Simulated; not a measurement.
# CH7B2FSi (SMILES BCB[SiH2]F): RPA@wB97X-V/ANO-RCC-VDZ (sfX2C)

What is the vertical singlet–triplet gap of CH7B2FSi at RPA@wB97X-V/ANO-RCC-VDZ (sfX2C)? 

Program for the calculation: unnamed code.

3 further runs of the same task are left out: 1 that didn't finish, 2 set aside as unsound or not needed.

## (1) The structure to begin with

CH7B2FSi has 12 atoms, charge 0, and is taken as a singlet. As SMILES, `BCB[SiH2]F`. The coordinates come from a PBE0-D4/def2-TZVP relaxation. This is one conformer, not always the lowest.

Bond lengths: B1–C2 1.549 Å, C2–B3 1.557 Å, B3–Si4 2.008 Å, Si4–F5 1.607 Å, B1–H6 1.197 Å, B1–H7 1.196 Å, C2–H8 1.090 Å, C2–H9 1.107 Å, B3–H10 1.198 Å, Si4–H11 1.491 Å, Si4–H12 1.491 Å. Some angles: B1–C2–B3 108.3°, C2–B3–Si4 119.0°, B3–Si4–F5 114.0°, B1–C2–H8 116.0°, B1–C2–H9 104.7°, B3–C2–H8 115.6°, B3–C2–H9 99.2°, C2–B1–H6 121.1°, C2–B1–H7 119.6°, C2–B3–H10 118.6°.

## (2) The energy at RPA@wB97X-V/ANO-RCC-VDZ (sfX2C)

Input file run.yaml:

```yaml
crystal:
  periodic: [false, false, false]
  atoms:
    - symbol: B
      position_ang: [-0.096800, 1.580400, 1.453500]
    - symbol: C
      position_ang: [0.294300, 0.130800, 1.074300]
    - symbol: B
      position_ang: [0.540500, 0.076900, -0.461800]
    - symbol: Si
      position_ang: [-0.419900, -1.308700, -1.552200]
    - symbol: F
      position_ang: [-0.070700, -1.264600, -3.120400]
    - symbol: H
      position_ang: [-1.195800, 1.841100, 1.848600]
    - symbol: H
      position_ang: [0.699900, 2.462200, 1.316500]
    - symbol: H
      position_ang: [-0.342600, -0.657200, 1.476800]
    - symbol: H
      position_ang: [1.338400, 0.021300, 1.425400]
    - symbol: H
      position_ang: [1.303700, 0.861800, -0.948600]
    - symbol: H
      position_ang: [-0.080300, -2.673800, -1.059300]
    - symbol: H
      position_ang: [-1.893800, -1.125500, -1.418800]
basis:
  gaussian:
    orbitals: ANO-RCC-VDZ.json
output: {orbitals: {seedname: orbitals}}
hamiltonian:
  xc: {name: wB97X-V}
  pseudopotentials: {relativity: scalar}
correlation:
  method: rpa
  frozen_orbitals: {B: 1, C: 1, F: 1, H: 0, Si: 5}
```

The basis set ANO-RCC-VDZ is read from a file made from the Basis Set Exchange's data (not shown).

Run with:

```
$ dft run run.yaml --threads 1 --pin off --max-ram 2610MiB --events-out events.jsonl --progress --plain --runs-dir runs
```

What it wrote:

```text
Warning: RAYON_NUM_THREADS=1 ignored (pool sized by the plan → 1); use --threads N
Functional definition: wB97X-V
  name "wB97X-V"
  parameter omega = 0.3/bohr
  parameter cx = 0.167
  parameter cx1 = 0.603
  parameter cx2 = 1.194
  parameter css0 = 0.556
  parameter css1 = -0.257
  parameter cos0 = 1.219
  parameter cos1 = -1.850
  parameter b = 6.0
  parameter c = 0.01
  exchange = spin_sum(e_x_unif_sr(omega)*poly(b97_u_x, 1 - cx, cx1, cx2)) + cx*exact_x_sr(omega) + exact_x_lr(omega)
  correlation = spin_sum(e_c_pw_same_spin*poly(b97_u_same, css0, css1))
      + integral(e_c_pw_opposite_spin*poly(b97_u_opposite, cos0, cos1)) + vv10(b, c)
931 factors; integrals over basis functions are off by at most 4.2e-4 eV
366 factors; integrals over basis functions are off by at most 1.5e-6 eV
mean field evaluation 1: about -13111.2215 eV, gradient 4.0e1 eV
mean field evaluation 2: about -13111.3424 eV, gradient 4.0e1 eV
mean field evaluation 4: about -13114.8897 eV, gradient 5.3e0 eV
mean field evaluation 8: about -13114.9542 eV, gradient 1.7e-1 eV
mean field evaluation 16: about -13114.9544 eV, gradient 1.7e-4 eV
mean field -13114.95438417 eV, -481.9656839828 hartree, gradient 2.8e-6 eV, S^2 0.000000; 0 other end points of the search recorded, 0 dependent functions left out
9 core orbitals not correlated: weight in the atoms' cores, before any rotation towards them, 1.000 or more for the frozen orbitals, at most 0.000 for the correlated occupied ones
reference -13071.18827470 eV, -480.3573091258 hartree; 14, 14 occupied and 40, 40 virtual orbitals, 931 factors
Total energy: -13083.96058608 eV, -480.8266829113 hartree
Relativity: scalar
```

Wall time 57 s (1 thread of Intel Xeon at 2.50GHz (Skylake/Cascade Lake), shared host).

## (3) The triplet

Changes to run.yaml since step 2:

```diff
@@ -30,3 +30,9 @@
     orbitals: ANO-RCC-VDZ.json
+magnetization:
+  spin_polarized: false
+  initial_magnetization: 2
 output: {orbitals: {seedname: orbitals}}
+correlation:
+  method: rpa
+  frozen_orbitals: {B: 1, C: 1, F: 1, H: 0, Si: 5}
 hamiltonian:
@@ -34,4 +40 @@
   pseudopotentials: {relativity: scalar}
-correlation:
-  method: rpa
-  frozen_orbitals: {B: 1, C: 1, F: 1, H: 0, Si: 5}
```

The basis set ANO-RCC-VDZ is read from a file made from the Basis Set Exchange's data (not shown).

Run with:

```
$ dft run run.yaml --threads 1 --pin off --max-ram 2610MiB --events-out events.jsonl --progress --plain --runs-dir runs
```

What it wrote:

```text
Warning: RAYON_NUM_THREADS=1 ignored (pool sized by the plan → 1); use --threads N
Functional definition: wB97X-V
  name "wB97X-V"
  parameter omega = 0.3/bohr
  parameter cx = 0.167
  parameter cx1 = 0.603
  parameter cx2 = 1.194
  parameter css0 = 0.556
  parameter css1 = -0.257
  parameter cos0 = 1.219
  parameter cos1 = -1.850
  parameter b = 6.0
  parameter c = 0.01
  exchange = spin_sum(e_x_unif_sr(omega)*poly(b97_u_x, 1 - cx, cx1, cx2)) + cx*exact_x_sr(omega) + exact_x_lr(omega)
  correlation = spin_sum(e_c_pw_same_spin*poly(b97_u_same, css0, css1))
      + integral(e_c_pw_opposite_spin*poly(b97_u_opposite, cos0, cos1)) + vv10(b, c)
931 factors; integrals over basis functions are off by at most 4.2e-4 eV
366 factors; integrals over basis functions are off by at most 1.5e-6 eV
mean field evaluation 1: about -13105.4221 eV, gradient 4.2e1 eV
mean field evaluation 2: about -13105.5508 eV, gradient 4.2e1 eV
mean field evaluation 4: about -13110.4018 eV, gradient 5.6e0 eV
mean field evaluation 8: about -13110.7249 eV, gradient 1.1e0 eV
mean field evaluation 16: about -13110.7724 eV, gradient 5.0e-3 eV
mean field -13110.77243129 eV, -481.8120000490 hartree, gradient 3.1e-6 eV, S^2 2.000000; 0 other end points of the search recorded, 0 dependent functions left out
mean field evaluation 32: about -13066.9806 eV, gradient 3.6e0 eV
mean field evaluation 64: about -13065.8201 eV, gradient 6.8e0 eV
9 core orbitals not correlated: weight in the atoms' cores, before any rotation towards them, 1.000 or more for the frozen orbitals, at most 0.000 for the correlated occupied ones
reference -13066.88177179 eV, -480.1990480628 hartree; 15, 13 occupied and 39, 41 virtual orbitals, 931 factors
Total energy: -13079.90284356 eV, -480.6775636242 hartree
Relativity: scalar
```

Run time: 83 s. Hardware: 1 thread of Intel Xeon at 2.50GHz (Skylake/Cascade Lake), shared host; peak memory 0.39 GiB.

## (4) Outcome

Level: RPA@wB97X-V/ANO-RCC-VDZ (sfX2C), 9 core orbitals frozen.

| quantity | value |
| --- | --- |
| singlet: total energy | -480.82668 Eh |
| singlet: HOMO energy (wB97X-V Kohn–Sham orbitals) | -10.68 eV |
| singlet: LUMO energy (wB97X-V Kohn–Sham orbitals) | -0.22 eV |
| singlet: HOMO–LUMO gap (wB97X-V Kohn–Sham orbitals) | 10.47 eV |
| singlet: RPA correlation energy (valence) | -469.4 mEh |
| triplet: total energy | -480.67756 Eh |
| triplet: RPA correlation energy (valence) | -478.5 mEh |
| triplet: ⟨S²⟩ of the reference determinant | 2.000 |
| vertical energy of the triplet above the singlet | 4.058 eV |

What this shows: At this shape the triplet lies 4.06 eV (392 kJ/mol) above the singlet.
